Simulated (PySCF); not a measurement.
# IF4: the SCF solver's settings

The same problem is solved with other solver options, one edit a run.

Computed with PySCF 2.14.0. Level: method and basis as typed in the scripts.

2 further runs of the same task are left out: 2 that didn't finish.

### 1 The system as given

IF4: 5 atoms, charge 0, spin multiplicity 2.

Bond lengths: I1–F2 1.953 Å, I1–F3 1.953 Å, I1–F4 1.953 Å, I1–F5 1.953 Å. Angles: F2–I1–F3 163.7°, F2–I1–F4 88.8°, F2–I1–F5 88.9°, F3–I1–F4 88.9°, F3–I1–F5 88.8°, F4–I1–F5 163.7°.

### 2 The base run

The input, input.py:

```python
from pyscf import gto, scf, mp

mol = gto.M(
    atom='I 0 0 0.1017; F 1.9332 0.0002 -0.1749; F -1.9332 -0.0001 -0.1749; F -0.0001 1.9332 -0.1744; F 0.0001 -1.9331 -0.1753',
    basis='3-21g',
    charge=0,
    spin=1,
    verbose=4,
)
mf = scf.UHF(mol)
mf.kernel()
mp.MP2(mf, frozen=22).kernel()
mf.dip_moment()
print('orbital energies (hartree):', [e[max(0, n-3):n+3].round(4) for e, n in zip(mf.mo_energy, mol.nelec)])
```

The run is started by

```sh
OMP_NUM_THREADS=1 python input.py
```

Its log is not repeated here.

In short: E(SCF) = -7282.619235 Eh, 14 cycles, E(MP2) − E(SCF) = -0.53577 Eh, ⟨S²⟩ = 0.814, μ = 1.44 D (of the SCF density).

No relativity is included for the heavy element.

### 3 Initial guess 1e

Variant 1 changes initial guess: minao → 1e.

Edit input.py of step 2 so:

```diff
@@ -10,2 +10,3 @@
 mf = scf.UHF(mol)
+mf.init_guess = '1e'
 mf.kernel()
```

The run is started by

```sh
OMP_NUM_THREADS=1 python input.py
```

Standard output:

```text
PySCF version 2.14.0

[INPUT] verbose = 4
[INPUT] num. atoms = 5
[INPUT] num. electrons = 89
[INPUT] charge = 0
[INPUT] spin (= nelec alpha-beta = 2S) = 1
[INPUT] symmetry False subgroup None
[INPUT] Mole.unit = angstrom
[INPUT] Symbol           X                Y                Z      unit          X                Y                Z       unit  Magmom
[INPUT]  1 I      0.000000000000   0.000000000000   0.101700000000 AA    0.000000000000   0.000000000000   0.192185146868 Bohr   0.0
[INPUT]  2 F      1.933200000000   0.000200000000  -0.174900000000 AA    3.653218544009   0.000377945225  -0.330513099186 Bohr   0.0
[INPUT]  3 F     -1.933200000000  -0.000100000000  -0.174900000000 AA   -3.653218544009  -0.000188972612  -0.330513099186 Bohr   0.0
[INPUT]  4 F     -0.000100000000   1.933200000000  -0.174400000000 AA   -0.000188972612   3.653218544009  -0.329568236124 Bohr   0.0
[INPUT]  5 F      0.000100000000  -1.933100000000  -0.175300000000 AA    0.000188972612  -3.653029571397  -0.331268989636 Bohr   0.0

nuclear repulsion = 601.907297749355
number of shells = 33
number of NR pGTOs = 141
number of NR cGTOs = 67
basis = 3-21g
ecp = {}

******** <class 'pyscf.scf.uhf.UHF'> ********
method = UHF
initial guess = 1e
damping factor = 0
level_shift factor = 0
DIIS = <class 'pyscf.scf.diis.CDIIS'>
diis_start_cycle = 1
diis_space = 8
diis_damp = 0
SCF conv_tol = 1e-09
SCF conv_tol_grad = None
SCF max_cycles = 50
direct_scf = True
direct_scf_tol = 1e-13
number electrons alpha = 45  beta = 44
Set gradient conv threshold to 3.16228e-05
Initial guess from hcore.
[... the frontier-level lines of each cycle are left out ...]

init E= -7251.36820461017
cycle= 1 E= -7280.29068523507  delta_E= -28.9  |g|=  3.1  |ddm|= 11.3
cycle= 2 E= -7282.16956375648  delta_E= -1.88  |g|= 1.36  |ddm|= 2.65
cycle= 3 E= -7282.60718095274  delta_E= -0.438  |g|= 0.155  |ddm|= 0.766
cycle= 4 E= -7282.61770342364  delta_E= -0.0105  |g|= 0.0335  |ddm|= 0.186
cycle= 5 E= -7282.61877208548  delta_E= -0.00107  |g|= 0.0114  |ddm|= 0.0706
cycle= 6 E= -7282.6191057803  delta_E= -0.000334  |g|= 0.00512  |ddm|= 0.0392
cycle= 7 E= -7282.61920459363  delta_E= -9.88e-05  |g|= 0.00242  |ddm|= 0.0231
cycle= 8 E= -7282.61922620594  delta_E= -2.16e-05  |g|= 0.00141  |ddm|= 0.0114
cycle= 9 E= -7282.6192316199  delta_E= -5.41e-06  |g|= 0.000798  |ddm|= 0.00533
cycle= 10 E= -7282.61923469017  delta_E= -3.07e-06  |g|= 0.000291  |ddm|= 0.00564
cycle= 11 E= -7282.61923515331  delta_E= -4.63e-07  |g|= 8.46e-05  |ddm|= 0.00257
cycle= 12 E= -7282.61923518935  delta_E= -3.6e-08  |g|= 3.17e-05  |ddm|= 0.000717
cycle= 13 E= -7282.61923519221  delta_E= -2.86e-09  |g|= 1.31e-05  |ddm|= 0.000179
cycle= 14 E= -7282.61923519266  delta_E= -4.5e-10  |g|= 4.99e-06  |ddm|= 7.59e-05
Extra cycle  E= -7282.61923519271  delta_E= -4.82e-11  |g|= 3.92e-06  |ddm|= 9.7e-06
converged SCF energy = -7282.61923519271  <S^2> = 0.81448293  2S+1 = 2.0634756

******** <class 'pyscf.mp.ump2.UMP2'> ********
nocc = (np.int64(23), np.int64(22)), nmo = (45, 45)
frozen orbitals 22
E(UMP2) = -7283.15500471799  E_corr = -0.535769525279273
E(SCS-UMP2) = -7283.13817689327  E_corr = -0.518941700560376
E_corr(same-spin) = -0.143055842047791
E_corr(oppo-spin) = -0.392713683231482
Dipole moment(X, Y, Z, Debye): -0.00000, -0.00023,  1.44462
orbital energies (hartree): [array([-0.6209, -0.5011, -0.4503,  0.0666,  0.0667,  0.4427]), array([-0.5912, -0.4855, -0.4705, -0.05  ,  0.124 ,  0.1241])]
```

It took 2.6 s on 1 thread of Arm Neoverse N1, shared host.

This run: E(SCF) = -7282.619235 Eh (no change), 14 cycles, E(MP2) − E(SCF) = -0.53577 Eh, ⟨S²⟩ = 0.814, μ = 1.44 D (of the SCF density).

### 4 DIIS space off

Variant 2 changes DIIS space: default → off.

Edit input.py of step 2 so:

```diff
@@ -10,2 +10,3 @@
 mf = scf.UHF(mol)
+mf.diis = False
 mf.kernel()
```

The run is started by

```sh
OMP_NUM_THREADS=1 python input.py
```

Standard output (excerpt; [...] marks lines left out):

```text
[... 25 set-up lines left out, the same as in an earlier log ...]
initial guess = minao
[... 2 set-up lines left out, the same as in an earlier log ...]
DIIS disabled
[... 7 set-up lines left out, the same as in an earlier log ...]
init E= -7264.90020745036
[... the frontier-level lines of each cycle are left out ...]

cycle= 1 E= -7282.43084748151  delta_E= -17.5  |g|= 0.667  |ddm|= 2.21
cycle= 2 E= -7282.55709771388  delta_E= -0.126  |g|= 0.402  |ddm|= 0.994
cycle= 3 E= -7282.59286927658  delta_E= -0.0358  |g|= 0.229  |ddm|=  0.4
cycle= 4 E= -7282.60676147969  delta_E= -0.0139  |g|= 0.141  |ddm|= 0.262
cycle= 5 E= -7282.61268627652  delta_E= -0.00592  |g|= 0.0754  |ddm|= 0.147
cycle= 6 E= -7282.61550307389  delta_E= -0.00282  |g|= 0.0506  |ddm|= 0.106
cycle= 7 E= -7282.61699089934  delta_E= -0.00149  |g|= 0.0271  |ddm|= 0.0669
cycle= 8 E= -7282.6178429026  delta_E= -0.000852  |g|= 0.0207  |ddm|= 0.0527
cycle= 9 E= -7282.61835692334  delta_E= -0.000514  |g|= 0.0124  |ddm|= 0.0374
cycle= 10 E= -7282.61867628268  delta_E= -0.000319  |g|= 0.0104  |ddm|= 0.0305
[... 19 lines of further cycles left out ...]
cycle= 30 E= -7282.61923510727  delta_E= -4.69e-08  |g|= 0.000111  |ddm|= 0.000348
cycle= 31 E= -7282.61923513757  delta_E= -3.03e-08  |g|= 8.92e-05  |ddm|= 0.000279
cycle= 32 E= -7282.61923515712  delta_E= -1.95e-08  |g|= 7.17e-05  |ddm|= 0.000224
cycle= 33 E= -7282.61923516976  delta_E= -1.26e-08  |g|= 5.76e-05  |ddm|= 0.00018
cycle= 34 E= -7282.61923517794  delta_E= -8.18e-09  |g|= 4.63e-05  |ddm|= 0.000145
cycle= 35 E= -7282.61923518319  delta_E= -5.26e-09  |g|= 3.72e-05  |ddm|= 0.000116
cycle= 36 E= -7282.61923518665  delta_E= -3.45e-09  |g|= 2.99e-05  |ddm|= 9.36e-05
cycle= 37 E= -7282.61923518884  delta_E= -2.2e-09  |g|= 2.4e-05  |ddm|= 7.52e-05
cycle= 38 E= -7282.61923519026  delta_E= -1.41e-09  |g|= 1.93e-05  |ddm|= 6.04e-05
cycle= 39 E= -7282.61923519115  delta_E= -8.89e-10  |g|= 1.55e-05  |ddm|= 4.86e-05
Extra cycle  E= -7282.61923519176  delta_E= -6.08e-10  |g|= 1.25e-05  |ddm|= 3.9e-05
converged SCF energy = -7282.61923519176  <S^2> = 0.8144625  2S+1 = 2.0634558

******** <class 'pyscf.mp.ump2.UMP2'> ********
nocc = (np.int64(23), np.int64(22)), nmo = (45, 45)
frozen orbitals 22
E(UMP2) = -7283.15501025177  E_corr = -0.535775060012437
E(SCS-UMP2) = -7283.1381822562  E_corr = -0.518947064440843
E_corr(same-spin) = -0.143057316431632
E_corr(oppo-spin) = -0.392717743580805
Dipole moment(X, Y, Z, Debye): -0.00000, -0.00021,  1.44460
orbital energies (hartree): [array([-0.6209, -0.5011, -0.4503,  0.0666,  0.0667,  0.4427]), array([-0.5912, -0.4855, -0.4705, -0.05  ,  0.124 ,  0.124 ])]
```

Run time: 3.6 s. Hardware: 1 thread of Arm Neoverse N1, shared host.

Result: E(SCF) = -7282.619235 Eh (no change), 39 cycles, E(MP2) − E(SCF) = -0.53578 Eh, ⟨S²⟩ = 0.814, μ = 1.44 D (of the SCF density).

### 5 Initial guess random

Variant 3 changes initial guess: minao → random.

Edit input.py of step 2 so:

```diff
@@ -10,2 +10,3 @@
 mf = scf.UHF(mol)
+mf.init_guess = 'random'
 mf.kernel()
```

The run is started by

```sh
OMP_NUM_THREADS=1 python input.py
```

Standard output:

```text
[... 25 set-up lines left out, the same as in an earlier log ...]
initial guess = random
[... 13 set-up lines left out, the same as in an earlier log ...]
init E= -7264.90020745036
[... the frontier-level lines of each cycle are left out ...]

cycle= 1 E= -7282.43084748151  delta_E= -17.5  |g|= 0.667  |ddm|= 2.21
cycle= 2 E= -7282.55709771388  delta_E= -0.126  |g|= 0.402  |ddm|= 0.994
cycle= 3 E= -7282.60405661183  delta_E= -0.047  |g|= 0.049  |ddm|= 0.261
cycle= 4 E= -7282.61073972865  delta_E= -0.00668  |g|= 0.0338  |ddm|= 0.157
cycle= 5 E= -7282.61606392475  delta_E= -0.00532  |g|= 0.0223  |ddm|= 0.188
cycle= 6 E= -7282.61872474445  delta_E= -0.00266  |g|= 0.01  |ddm|= 0.177
cycle= 7 E= -7282.61918394784  delta_E= -0.000459  |g|= 0.00334  |ddm|= 0.0776
cycle= 8 E= -7282.61922765614  delta_E= -4.37e-05  |g|= 0.00142  |ddm|= 0.0229
cycle= 9 E= -7282.61923296223  delta_E= -5.31e-06  |g|= 0.000661  |ddm|= 0.00536
cycle= 10 E= -7282.61923499387  delta_E= -2.03e-06  |g|= 0.000311  |ddm|= 0.00626
cycle= 11 E= -7282.61923518006  delta_E= -1.86e-07  |g|= 8.58e-05  |ddm|= 0.00101
cycle= 12 E= -7282.61923519026  delta_E= -1.02e-08  |g|= 3.11e-05  |ddm|= 0.000269
cycle= 13 E= -7282.61923519262  delta_E= -2.36e-09  |g|= 8.72e-06  |ddm|= 0.000164
cycle= 14 E= -7282.61923519281  delta_E= -1.92e-10  |g|= 2.4e-06  |ddm|= 6.44e-05
Extra cycle  E= -7282.61923519283  delta_E= -1.64e-11  |g|= 1.4e-06  |ddm|= 4.32e-06
converged SCF energy = -7282.61923519283  <S^2> = 0.81448265  2S+1 = 2.0634754

******** <class 'pyscf.mp.ump2.UMP2'> ********
nocc = (np.int64(23), np.int64(22)), nmo = (45, 45)
frozen orbitals 22
E(UMP2) = -7283.15500492216  E_corr = -0.535769729330946
E(SCS-UMP2) = -7283.13817707778  E_corr = -0.51894188495479
E_corr(same-spin) = -0.143055911818091
E_corr(oppo-spin) = -0.392713817512855
Dipole moment(X, Y, Z, Debye): -0.00000, -0.00021,  1.44462
orbital energies (hartree): [array([-0.6209, -0.5011, -0.4503,  0.0666,  0.0667,  0.4427]), array([-0.5912, -0.4855, -0.4705, -0.05  ,  0.124 ,  0.1241])]
```

Run time: 2.8 s. Hardware: 1 thread of Arm Neoverse N1, shared host.

Result: E(SCF) = -7282.619235 Eh (no change), 14 cycles, E(MP2) − E(SCF) = -0.53577 Eh, ⟨S²⟩ = 0.814, μ = 1.44 D (of the SCF density).

### 6 Second-order solver on

Variant 4 changes second-order solver: off → on.

Edit input.py of step 2 so:

```diff
@@ -10,2 +10,3 @@
 mf = scf.UHF(mol)
+mf = mf.newton()
 mf.kernel()
```

The run is started by

```sh
OMP_NUM_THREADS=1 python input.py
```

Standard output:

```text
[... 23 set-up lines left out, the same as in an earlier log ...]
******** <class 'pyscf.soscf.newton_ah.SecondOrderUHF'> ********
method = SecondOrderUHF
[... 13 set-up lines left out, the same as in an earlier log ...]
******** <class 'pyscf.scf.uhf.UHF'> Newton solver flags ********
SCF tol = 1e-09
conv_tol_grad = None
max. SCF cycles = 50
[... 2 set-up lines left out, the same as in an earlier log ...]
max_cycle_inner = 12
max_stepsize = 0.05
ah_start_tol = 1e+09
ah_level_shift = 0
ah_conv_tol = 1e-12
ah_lindep = 1e-14
ah_start_cycle = 1
ah_max_cycle = 40
ah_grad_trust_region = 2.5
kf_interval = 4
kf_trust_region = 5
canonicalization = True
Set conv_tol_grad to 3.16228e-05
[... the frontier-level lines of each cycle are left out ...]
[... 1 set-up line left out, the same as in an earlier log ...]
[... 1 set-up line left out, the same as in an earlier log ...]
Initial guess E= -7282.43084748151  |g|= 0.667388
macro= 0  E= -7282.61514882398  delta_E= -0.184301  |g|= 0.26272  3 KF 17 JK
macro= 1  E= -7282.61923519286  delta_E= -0.00408637  |g|= 2.30618e-05  4 KF 15 JK
macro= 2  E= -7282.61923519285  delta_E= 1.09139e-11  |g|= 9.25721e-06  1 KF 2 JK
Canonicalize SCF orbitals
macro X = 3  E=-7282.61923519285  |g|= 9.25721e-06  total 9 KF 38 JK
converged SCF energy = -7282.61923519285  <S^2> = 0.81448345  2S+1 = 2.0634761

******** <class 'pyscf.mp.ump2.UMP2'> ********
nocc = (np.int64(23), np.int64(22)), nmo = (45, 45)
frozen orbitals 22
E(UMP2) = -7283.15500433335  E_corr = -0.535769140497306
E(SCS-UMP2) = -7283.13817652548  E_corr = -0.518941332625123
E_corr(same-spin) = -0.143055733813435
E_corr(oppo-spin) = -0.39271340668387
Dipole moment(X, Y, Z, Debye): -0.00000, -0.00021,  1.44462
orbital energies (hartree): [array([-0.6209, -0.5011, -0.4503,  0.0666,  0.0667,  0.4427]), array([-0.5912, -0.4855, -0.4705, -0.05  ,  0.124 ,  0.1241])]
```

Wall time 3.1 s (1 thread of Arm Neoverse N1, shared host).

Outcome: E(SCF) = -7282.619235 Eh (no change), 3 macro-iterations, E(MP2) − E(SCF) = -0.53577 Eh, ⟨S²⟩ = 0.814, μ = 1.44 D (of the SCF density).

### 7 Side by side

```csv
run,E(SCF) (hartree),from base (eV),cycles,"gap, α spin (eV)",SCF dipole (D),after the SCF
base,-7282.619235,0,14,14.07,1.44,"MP2 correlation -14.579 eV, core frozen"
initial guess 1e,-7282.619235,0.0000,14,14.07,1.44,"MP2 correlation -14.579 eV, core frozen"
DIIS space off,-7282.619235,0.0000,39,14.07,1.44,"MP2 correlation -14.579 eV, core frozen"
initial guess random,-7282.619235,0.0000,14,14.07,1.44,"MP2 correlation -14.579 eV, core frozen"
second-order solver on,-7282.619235,0.0000,3 macro,14.07,1.44,"MP2 correlation -14.579 eV, core frozen"
```

Wall time on 1 thread of Arm Neoverse N1, shared host, start-up included: base 2.7 s; initial guess 1e 2.6 s; DIIS space off 3.6 s; initial guess random 2.8 s; second-order solver on 3.1 s.

Distance from each run's final energy (log10 hartree) by cycle:

```csv
run,cycle 1,cycle 2,cycle 3,cycle 5,cycle 8,cycle 12
base,-0.7,-1.2,-1.8,-2.5,-5.1,-8.6
initial guess 1e,0.4,-0.3,-1.9,-3.3,-5.0,-8.5
DIIS space off,-0.7,-1.2,-1.6,-2.2,-2.9,-3.6
initial guess random,-0.7,-1.2,-1.8,-2.5,-5.1,-8.6
second-order solver on,-2.4,-11.0,< -11,done,done,done
```

No change of the SCF energy comes from initial guess 1e or DIIS space off or initial guess random or second-order solver on. PySCF falls back to minao for a guess that it doesn't know or can't read, so that run repeats the base. The base needs 14 cycles and the run with DIIS space off needs 39.
